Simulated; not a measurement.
# Hf3SiO8: the cell at several levels of theory, part 2 of 3

The system is Hf3SiO8 in the tetragonal host structure, a generated structure that needn't be the ground state.

Plane waves.

**3. r2SCAN: cell and atoms**

It starts from the cell of step 2.

input.yaml reads:

```yaml
crystal:
  lattice:
    - [3.43067316, 0.0, 0.0]
    - [0.0, 7.1638197004, 0.0]
    - [0.0, 0.0, 5.4475497086]
  atoms:
    - { symbol: Hf, position: [0.5, 0.0, 0.5286676935] }
    - { symbol: Hf, position: [0.0, 0.7590704502, 0.014704977] }
    - { symbol: O, position: [0.5, 0.7181061755, 0.3393086613] }
    - { symbol: O, position: [0.0, 0.0, 0.2364545054] }
    - { symbol: O, position: [0.0, 0.0, 0.7200529589] }
    - { symbol: O, position: [0.5, 0.7652256998, 0.8235681496] }
    - { symbol: Si, position: [0.5, 0.5, 0.4686265179] }
    - { symbol: Hf, position: [0.0, 0.2409295498, 0.014704977] }
    - { symbol: O, position: [0.5, 0.2818938245, 0.3393086613] }
    - { symbol: O, position: [0.0, 0.5, 0.1019312647] }
    - { symbol: O, position: [0.0, 0.5, 0.5891034836] }
    - { symbol: O, position: [0.5, 0.2347743002, 0.8235681496] }
kpoints:
  mp_grid: { grid: [6, 4, 4] }
hamiltonian:
  xc: r2scan
scf:
  occupations: { method: fermi_dirac, width: 0.02 }
relax:
  f_tol: 0.005
  cell: {}
```

Log:

```text
Engine: dft, x86_64-unknown-linux-gnu
Pseudopotentials: kind: paw
Pseudopotential: Hf, paw, valence charge 26, recommended cutoff 500 eV (meta_gga), Hf.paw
Pseudopotential: O, paw, valence charge 6, recommended cutoff 500 eV (meta_gga), O.paw
Pseudopotential: Si, paw, valence charge 4, recommended cutoff 500 eV (meta_gga), Si.paw
Functional definition: r2SCAN
  parameter k0 = 0.174
  parameter k1 = 0.065
  parameter a1 = 4.9479
  exchange = r2scan_x(k0 = k0, k1 = k1, a1 = a1)
  correlation = r2scan_c
Crystal: 12 atoms, lattice volume = 133.883 Å³
Basis set: ecut = 500 eV, 3401 PW (Γ), exchange–correlation on 108×216×160 points (64 copies of the dense FFT grid, shifted against one another)
Bands: 78, of which v1, the nominal top of the filled ones, is band 65 counted from 1 (64 counted from 0)
Symmetry: 4 space group operations
Space group: Pmm2 (ITA 25), of the structure as read, at distance tolerance 5.1e-5 Å
k-points: 36 of 96 (time reversal used)
Non-local potential: Hf, projectors of the file, l = 0: 3, l = 1: 2, l = 2: 2, l = 3: 3
Non-local potential: O, projectors of the file, l = 0: 2, l = 1: 2, l = 2: 1
Non-local potential: Si, projectors of the file, l = 0: 2, l = 1: 2, l = 2: 2
PAW form: soft (Blöchl's): semilocal exchange-correlation on the pseudo side does not see the compensation charge
PAW frozen core: Hf, regenerated for the run's functional (the file was generated under x = pbe(κ = 0.804, μ = 0.2195149727645171), c = pbe(β = 0.06672455060314922))
PAW frozen core: O, regenerated for the run's functional (the file was generated under x = pbe(κ = 0.804, μ = 0.2195149727645171), c = pbe(β = 0.06672455060314922))
PAW frozen core: Si, regenerated for the run's functional (the file was generated under x = pbe(κ = 0.804, μ = 0.2195149727645171), c = pbe(β = 0.06672455060314922))
PAW one-centre angular grid: Hf, 974 points (default); XC on 160 Gauss nodes
PAW one-centre angular grid: O, 302 points (default); XC on 160 Gauss nodes
PAW one-centre angular grid: Si, 302 points (default); XC on 160 Gauss nodes
Initial density: superposition of atomic densities (neutral atoms: chi_scale 0, normalization atom), corrected by the library's trained network
Initial wavefunctions: pseudopotential atomic-orbital guess
Functional: x = r2scan, c = r2scan; τ floored in thin density (d = 2e-4 eV/Å³)
SCF iter   1: F=—  HF=-52405.762792 eV  |F-HF|=—  |Δ(HF+E_count)|=         —  Δρ=1.12e-2  dr2=1.70e-1  dr2_τ=8.05e-1  ethr=1.77e-3  ⟨swp⟩=6.0  Hψ=10263  notcnv=0  defer=34
preconditioner: auto → Resta (q_TF=auto, 2.715 Å⁻¹)  ε∞=4.8  [insulator: Δε(μ)=3.695 eV  Ē_g=18.435 eV  σ=0.020 eV  W_gap=1.00  n_scr=44 (ndim 8)  ℏωp=35.7 eV  f_vac=0.042  D(μ)=0.00/eV (n_scr^D=0)  ε∞_Penn≈4.8]
SCF iter   2: F=—  HF=-52405.965143 eV  |F-HF|=—  |Δ(HF+E_count)|=   2.02e-1  Δρ=6.11e-3  dr2=4.44e-2  dr2_τ=4.79e-3  ethr=1.31e-4  ⟨swp⟩=2.2  Hψ=5821  notcnv=0  defer=236
SCF iter   3: F=—  HF=-52405.960453 eV  |F-HF|=—  |Δ(HF+E_count)|=   4.69e-3  Δρ=3.59e-3  dr2=1.13e-2  dr2_τ=1.29e-3  ethr=3.42e-5  ⟨swp⟩=2.0  Hψ=4173  notcnv=0  defer=128
automatic band count: iteration 3 solves 75 bands in place of 78: the levels show a gap, and the empty bands left out lie too high to hold charge; the band table lists the bands solved (type scf.n_extra_bands for more)
SCF iter   4: F=—  HF=-52405.959485 eV  |F-HF|=—  |Δ(HF+E_count)|=   9.68e-4  Δρ=8.79e-4  dr2=1.20e-3  dr2_τ=1.97e-4  ethr=8.71e-6  ⟨swp⟩=2.0  Hψ=4428  notcnv=0  defer=128
SCF iter   5: F=—  HF=-52405.959570 eV  |F-HF|=—  |Δ(HF+E_count)|=   8.49e-5  Δρ=3.03e-4  dr2=9.50e-5  dr2_τ=1.22e-5  ethr=9.23e-7  ⟨swp⟩=2.0  Hψ=4480  notcnv=0  defer=128
SCF iter   6: F=—  HF=-52405.958994 eV  |F-HF|=—  |Δ(HF+E_count)|=   5.75e-4  Δρ=1.43e-4  dr2=2.74e-5  dr2_τ=2.46e-6  ethr=7.31e-8  ⟨swp⟩=2.0  Hψ=4971  notcnv=0  defer=128
SCF iter   7: F=—  HF=-52405.958992 eV  |F-HF|=—  |Δ(HF+E_count)|=   2.33e-6  Δρ=4.43e-5  dr2=2.50e-6  dr2_τ=3.91e-7  ethr=2.11e-8  ⟨swp⟩=2.0  Hψ=4911  notcnv=0  defer=128
SCF iter   8: F=—  HF=-52405.958992 eV  |F-HF|=—  |Δ(HF+E_count)|=   2.67e-7  Δρ=1.86e-5  dr2=4.53e-7  dr2_τ=4.69e-8  ethr=1.92e-9  ⟨swp⟩=2.0  Hψ=4319  notcnv=0  defer=128
SCF iter   9: F=-52405.958992 eV  HF=-52405.958992 eV  |F-HF|=2.77e-8  |Δ(HF+E_count)|=   2.93e-8  Δρ=6.84e-6  dr2=5.80e-8  dr2_τ=9.33e-9  ethr=7.69e-11  ⟨swp⟩=4.5  Hψ=9913  notcnv=0
SCF 1 converged in 9 iterations: F = -52405.958992 eV  dr2 = 5.80e-8
relax step   1: F+E_penalty+E_count = -52405.95899207 eV  Δ(F+E_penalty+E_count) = +0.000e0 eV  max|allowed force component| = 2.459e-1 eV/Å  Δτ_max = 0.0000 Å  P = -6.094 GPa  Ω = 133.883 Å³  (9 SCF iters, dr2 threshold 1.00e-7 eV, accepted)
[... from here on, the SCF cycles and remarks between the steps are left out ...]
relax step   2: F+E_penalty+E_count = -52406.02116777 eV  Δ(F+E_penalty+E_count) = -6.218e-2 eV  max|allowed force component| = 2.441e-1 eV/Å  Δτ_max = 0.0205 Å  P = +0.758 GPa  Ω = 129.578 Å³  energy of the carried Pulay correction = +2.220e-3 eV  (7 SCF iters, dr2 threshold 1.20e-6 eV, accepted)
relax step   3: F+E_penalty+E_count = -52406.02798922 eV  Δ(F+E_penalty+E_count) = -6.821e-3 eV  max|allowed force component| = 8.629e-2 eV/Å  Δτ_max = 0.0157 Å  P = -0.050 GPa  Ω = 130.174 Å³  energy of the carried Pulay correction = +1.908e-3 eV  (6 SCF iters, dr2 threshold 1.20e-6 eV, accepted)
relax step   4: F+E_penalty+E_count = -52406.02906031 eV  Δ(F+E_penalty+E_count) = -1.071e-3 eV  max|allowed force component| = 5.838e-2 eV/Å  Δτ_max = 0.0051 Å  P = -0.158 GPa  Ω = 130.196 Å³  energy of the carried Pulay correction = +1.897e-3 eV  (5 SCF iters, dr2 threshold 4.65e-7 eV, accepted)
relax step   5: F+E_penalty+E_count = -52406.02950516 eV  Δ(F+E_penalty+E_count) = -4.449e-4 eV  max|allowed force component| = 4.959e-2 eV/Å  Δτ_max = 0.0035 Å  P = -0.033 GPa  Ω = 130.147 Å³  energy of the carried Pulay correction = +1.922e-3 eV  (5 SCF iters, dr2 threshold 2.18e-7 eV, accepted)
relax step   6: F+E_penalty+E_count = -52406.03006756 eV  Δ(F+E_penalty+E_count) = -5.624e-4 eV  max|allowed force component| = 1.394e-1 eV/Å  Δτ_max = 0.0258 Å  P = -0.045 GPa  Ω = 130.074 Å³  energy of the carried Pulay correction = +1.960e-3 eV  (7 SCF iters, dr2 threshold 1.54e-7 eV, accepted)
relax step   7: F+E_penalty+E_count = -52406.03065225 eV  Δ(F+E_penalty+E_count) = -5.847e-4 eV  max|allowed force component| = 2.709e-2 eV/Å  Δτ_max = 0.0035 Å  P = -0.006 GPa  Ω = 130.124 Å³  energy of the carried Pulay correction = +1.934e-3 eV  (4 SCF iters, dr2 threshold 1.20e-6 eV, accepted)
relax step   8: F+E_penalty+E_count = -52406.03081330 eV  Δ(F+E_penalty+E_count) = -1.610e-4 eV  max|allowed force component| = 1.165e-2 eV/Å  Δτ_max = 0.0025 Å  P = +0.025 GPa  Ω = 130.126 Å³  energy of the carried Pulay correction = +1.933e-3 eV  (5 SCF iters, dr2 threshold 5.69e-8 eV, accepted)
relax step   9: F+E_penalty+E_count = -52406.03101154 eV  Δ(F+E_penalty+E_count) = -1.982e-4 eV  max|allowed force component| = 9.289e-3 eV/Å  Δτ_max = 0.0069 Å  P = +0.023 GPa  Ω = 130.156 Å³  energy of the carried Pulay correction = +1.917e-3 eV  (7 SCF iters, dr2 threshold 5.49e-8 eV, accepted)
relax step  10: F+E_penalty+E_count = -52406.03104785 eV  Δ(F+E_penalty+E_count) = -3.631e-5 eV  max|allowed force component| = 8.043e-3 eV/Å  Δτ_max = 0.0057 Å  P = +0.044 GPa  Ω = 130.163 Å³  energy of the carried Pulay correction = +1.914e-3 eV  (7 SCF iters, dr2 threshold 6.27e-9 eV, accepted)
relax step  11: F+E_penalty+E_count = -52406.03103189 eV  Δ(F+E_penalty+E_count) = +1.596e-5 eV  max|allowed force component| = 5.520e-3 eV/Å  Δτ_max = 0.0011 Å  P = -0.029 GPa  Ω = 130.208 Å³  energy of the carried Pulay correction = +1.890e-3 eV  (6 SCF iters, dr2 threshold 1.06e-8 eV, accepted)
relax step  12: F+E_penalty+E_count = -52406.03104757 eV  Δ(F+E_penalty+E_count) = -1.568e-5 eV  max|allowed force component| = 2.205e-3 eV/Å  Δτ_max = 0.0006 Å  P = +0.014 GPa  Ω = 130.188 Å³  energy of the carried Pulay correction = +1.901e-3 eV  (6 SCF iters, dr2 threshold 1.90e-9 eV, accepted)
relax step  13: F+E_penalty+E_count = -52406.02891716 eV  Δ(F+E_penalty+E_count) = +2.130e-3 eV  max|allowed force component| = 2.165e-3 eV/Å  Δτ_max = 0.0000 Å  P = +0.032 GPa  Ω = 130.188 Å³  stress off target by 3.63e-2 GPa  SCF on the basis re-selected at this cell (its energy is not comparable with the rows above)  (6 SCF iters)
basis re-selected at this cell: Δ(F+E_penalty+E_count) = +2.130e-3 eV, ΔP = +0.019 GPa vs the last step (what re-selecting the basis moved, of the pressure what is left beyond the Pulay correction that the steps carried, after the strain that the cell walked since its last selection, with what the two solves' SCF thresholds leave and, on support functions, any second-order correction that the steps lacked; it is no measure of the basis error at this ecutwfc). The dense FFT grid was sized anew with the basis: this SCF ran on 25×54×40 points, the steps before it on 27×54×40, so part of this shift can come from that change (see relax.cell in the input reference). This SCF's stress stands 3.63e-2 GPa from its target on what of the cell is left free (relax.cell.stress_tol is 5.00e-2 GPa) and its largest allowed force component is 2.16e-3 eV/Å (relax.f_tol is 5.00e-3 eV/Å): within both
SCF converged after 6 iterations
Free energy (F): -52406.028917 eV
Harris-Foulkes:  -52406.028917 eV  (|F-HF|=2.91e-11)
Internal energy: -52406.028917 eV  (E = F + TS)
E sigma→0 (E₀):  -52406.028917 eV
Fermi energy:    14.757508 eV
--- Per-component energies (eV) ---
  E_band       = -128.234356
  E_kinetic    = 2730.529045
  E_local      = -20991.266254  (includes V_loc(G=0)·N_el)
  E_nonlocal   = -3340.152038
  E_hartree    = 9593.875575
  E_xc         = -1493.167567
  E_vxc        = -1780.918364  (∫ρ·V_xc dr)
  E_paw        = -22657.481204  (= ΣΔE_a)
  E_vpaw       = 3966.424974  (= ΣTr[D̂ρ^β])
  E_aug_tail   = 0.008195  (compensation charges beyond the density's cutoff)
  E_vtau       = 99.389032  (kinetic-family band-sum trace: ∫τ·v_τ [+ j·A + Jᵃ·Aᵃ] dr)
  E_ewald      = -16249.007275
  E_core_change = 0.632605  (= ΣΔE_core)
  E_smearing   = -0.000000  (= −TS)
  E_closure    = 0.000000  (closes the sum)
  Σ components = -52406.028917   (vs F -52406.028917, Δ=0.00e0)
--- Forces (eV/Å), atoms counted from 1 ---
  atom   1  Hf    -0.00000000    -0.00000000     0.00009438
  atom   2  Hf     0.00000000    -0.00008957     0.00037626
  atom   3  O     -0.00000000     0.00140455    -0.00215678
  atom   4  O      0.00000000     0.00000000     0.00039909
  atom   5  O     -0.00000000    -0.00000000     0.00057882
  atom   6  O      0.00000000     0.00037124    -0.00087964
  atom   7  Si     0.00000000     0.00000000     0.00096485
  atom   8  Hf     0.00000000     0.00008957     0.00037626
  atom   9  O     -0.00000000    -0.00140455    -0.00215678
  atom  10  O      0.00000000     0.00000000     0.00158115
  atom  11  O     -0.00000000     0.00000000     0.00179890
  atom  12  O      0.00000000    -0.00037124    -0.00087964
  max |Σ_I F_I| component: 9.69e-5 eV/Å
--- Stress (GPa, compression-positive) ---
        0.034876       0.000000       0.000000
        0.000000       0.036328       0.000000
        0.000000       0.000000       0.025724
  P = ⅓ Tr σ = 0.0323 GPa (0.323 kbar)
--- Band table (eV; the first three rows and the last of 36) ---
  k-point 0: bands = ["-49.9722", "-48.9946", "-48.9880", "-18.1560", "-17.9705", "-17.8840", "-17.4975", "-17.2248", "-17.2094", "-17.0779", "-16.9981", "-16.9831", "-7.1862", "-6.1645", "-5.9113", "-5.2839", "-4.9492", "-4.8728", "-4.7864", "-4.0815", "1.6625", "1.6683", "1.6729", "1.6809", "1.7013", "1.7268", "1.7511", "2.6408", "2.6687", "2.6747", "2.6805", "2.6820", "2.7021", "2.7032", "2.7057", "2.7156", "2.7158", "2.7168", "2.7269", "2.7402", "2.7863", "6.8014", "6.9367", "7.0161", "7.5963", "7.6181", "7.7361", "8.2869", "8.5775", "8.8863", "9.4020", "9.5042", "9.8927", "10.2070", "10.7143", "10.8454", "10.9367", "10.9852", "11.1182", "11.4709", "11.5552", "11.6007", "12.2352", "12.4813", "12.9344", "16.5470", "17.9446", "17.9513", "18.4703", "18.5238", "19.0823", "19.4920", "19.9323", "20.1047", "20.6354", "21.1533", "21.6640", "22.2178"]
[... 3 lines left out ...]
--- Relaxed structure (12 steps of the walk, 12 accepted, 1 SCFs on fresh bases) ---
  F+E_penalty+E_count = -52406.02891716 eV   max|allowed force component| = 2.165e-3 eV/Å   (the final SCF, on the basis selected at the relaxed cell)
  cell:  # Å, volume = 130.1876 Å³
    - [3.3915002972421333, 9.000365487695516e-19, 4.4025000062769095e-18]
    - [1.879426939975635e-18, 7.1299629545338234, -6.0040574181274166e-33]
    - [6.990708968121372e-18, -4.565637133038318e-33, 5.383818695154576]
  atoms:
    - { symbol: Hf, position: [0.5, 1.3873213355572694e-20, 0.5314803468837186] }
    - { symbol: Hf, position: [-2.6756528934263107e-19, 0.7594683952829894, 0.017217140034316725] }
    - { symbol: O, position: [0.5, 0.7169534443723374, 0.33694988575213464] }
    - { symbol: O, position: [-4.856393682143051e-19, 1.3873213355572806e-20, 0.241964000412782] }
    - { symbol: O, position: [-6.084309974880857e-19, 1.3873213355572734e-20, 0.7269555038040683] }
    - { symbol: O, position: [0.5, 0.763791730761426, 0.8211718351312426] }
    - { symbol: Si, position: [0.5, 0.5, 0.46889963882425956] }
    - { symbol: Hf, position: [-1.7530842812384962e-19, 0.24053160471701066, 0.017217140034316725] }
    - { symbol: O, position: [0.5, 0.28304655562766246, 0.33694988575213464] }
    - { symbol: O, position: [5.156242398835151e-19, 0.5, 0.09608159648106321] }
    - { symbol: O, position: [4.55034851587778e-19, 0.5, 0.5839411915587202] }
    - { symbol: O, position: [0.5, 0.23620826923857402, 0.8211718351312426] }
```

Wall time 46 s (1 × NVIDIA H100 80GB HBM3 with 2 threads of AMD EPYC 7R13 (Zen 3), shared host); peak host memory 1.2 GiB.

Step by step:

```tsv
step	energy change (meV/atom)	largest force (eV/Å)	pressure (GPa)	volume (Å³/atom)
1	0.0	0.2459	-6.09	11.157
2	-5.2	0.2441	0.76	10.798
3	-5.7	0.0863	-0.05	10.848
4	-5.8	0.0584	-0.16	10.850
5	-5.9	0.0496	-0.03	10.846
6	-5.9	0.1394	-0.05	10.840
7	-6.0	0.0271	-0.01	10.844
8	-6.0	0.0117	0.02	10.844
9	-6.0	0.0093	0.02	10.846
10	-6.0	0.0080	0.04	10.847
11	-6.0	0.0055	-0.03	10.851
12	-6.0	0.0022	0.01	10.849
13	-5.8	0.0022	0.03	10.849
```

Step 13 solves the same cell on a plane-wave basis chosen anew, so the energy can jump there without a move.

The table lists every geometry solved, with passes on a fresh basis, whose energies don't compare exactly with the rows above.

|  | before | after | change |
| --- | --- | --- | --- |
| a (Å) | 3.431 | 3.392 | -1.14 % |
| b (Å) | 7.164 | 7.130 | -0.47 % |
| c (Å) | 5.448 | 5.384 | -1.17 % |
| volume (Å³/atom) | 11.157 | 10.849 | -2.76 % |
| shortest distance (Å) | 1.714 | 1.702 | -0.69 % |
| space group | Pmm2 | Pmm2 | same |

[end of part 2 of 3]
